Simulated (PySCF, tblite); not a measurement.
# C3H15NSi3: geometry, infrared bands and NMR shifts

What infrared bands and NMR shifts should C3H15NSi3 (`CC[SiH2]CN([SiH3])[SiH3]`) show?

Programs: tblite 0.8.0 and PySCF 2.14.0, with density-fitted response routines of our own. Each step states its level of theory. These are calculated values for one molecule in the gas phase, unless marked as measured. Atoms are numbered from 0 throughout.

## (1) The molecule as given

22 atoms, charge 0, multiplicity 1; geometry from: force field or distance geometry start.

Bonds of the start (Å): C0–C1 1.52, C1–Si2 1.87, Si2–C3 1.84, C3–N4 1.45, N4–Si5 1.79, N4–Si6 1.81, C0–H7 1.09, C0–H8 1.13, C0–H9 1.11, C1–H10 1.11, C1–H11 1.14, Si2–H12 1.49, Si2–H13 1.47, C3–H14 1.12, C3–H15 1.13, Si5–H16 1.48, Si5–H17 1.46, Si5–H18 1.47, Si6–H19 1.47, Si6–H20 1.48, Si6–H21 1.45.

## (2) Geometry optimisation with GFN2-xTB

Job settings and geometry (Å):

```
{"job": {"kind": "relax", "xc": "GFN2-xTB", "basis": "xTB"}, "charge": 0, "multiplicity": 1}
C     -3.607400     0.094900     0.176800
C     -2.438300    -0.797300     0.551700
Si    -0.924100     0.284600     0.331300
C      0.535600    -0.650300    -0.277600
N      1.713600    -0.196900     0.443900
Si     2.011700     1.548800     0.163900
Si     3.110000    -1.025300    -0.363000
H     -3.586900     0.147400    -0.913400
H     -3.277700     1.118500     0.517300
H     -4.560500    -0.228100     0.633800
H     -2.428300    -1.707600    -0.085100
H     -2.525000    -1.076500     1.655300
H     -1.306300     1.268200    -0.722400
H     -0.689800     0.955900     1.623400
H      0.742500    -0.460700    -1.358500
H      0.402600    -1.760100    -0.138600
H      3.328000     1.848500     0.769100
H      1.018900     2.386300     0.835900
H      2.138900     1.834900    -1.271200
H      4.275500    -0.772700     0.504500
H      3.231300    -0.362800    -1.685400
H      2.825500    -2.430200    -0.595100
```

Launch:

```bash
$ OMP_NUM_THREADS=1 python probes_run.py task.json out
```

This one command runs all jobs of the session in turn.

**Question.** This job is followed by: GFN2-xTB harmonic vibrations, gas phase; GIAO PBE0/pcSseg-1 NMR shielding, non-relativistic, gas phase. Predict these results of the whole session: strongest single infrared mode (GFN2-xTB); zero-point energy (GFN2-xTB); ¹³C shifts against TMS (PBE0/pcSseg-1); ¹H shifts against TMS (PBE0/pcSseg-1, means over atoms taken as alike); ²⁹Si shifts against TMS (PBE0/pcSseg-1, means over atoms taken as alike); ¹⁵N shifts against NH3 (PBE0/pcSseg-1).

As calculated:

| quantity | value |
| --- | --- |
| strongest single infrared mode (GFN2-xTB) | 807 cm⁻¹, 647 km/mol |
| zero-point energy (GFN2-xTB) | 102.1 kcal/mol |
| ¹³C shifts against TMS (PBE0/pcSseg-1) | 39.1, 11.6, 5.3 ppm |
| ¹H shifts against TMS (PBE0/pcSseg-1, means over atoms taken as alike) | 4.76, 4.24, 2.90, 1.15, 0.61 ppm |
| ²⁹Si shifts against TMS (PBE0/pcSseg-1, means over atoms taken as alike) | -44.4, -50.4 ppm |
| ¹⁵N shifts against NH3 (PBE0/pcSseg-1) | -1.8 ppm |

Over 212 steps the energy fell by 1.241 eV; of the close pairs, N4–Si6 changed most, 1.813 to 1.733 Å. All 60 modes are real, so the xTB geometry is a minimum. Unscaled tight-binding wavenumbers are off by several per cent, some by more. Its intensities can rank the bands wrongly. C3 (sp3 CH2 bonded to N and Si) lies farthest downfield among carbon, at 39.1 ppm; deshielded by the electronegative neighbour. At PBE0/pcSseg-1: Shielding is most anisotropic at Si5, Si6 (span 144 ppm, paramagnetic term -487 ppm).

Wall times with 22 atoms in the input: PBE0/pcSseg-1 NMR shielding in PySCF, 42 s, on one thread of Arm Neoverse V1. The hosts were shared, so the times are rough.
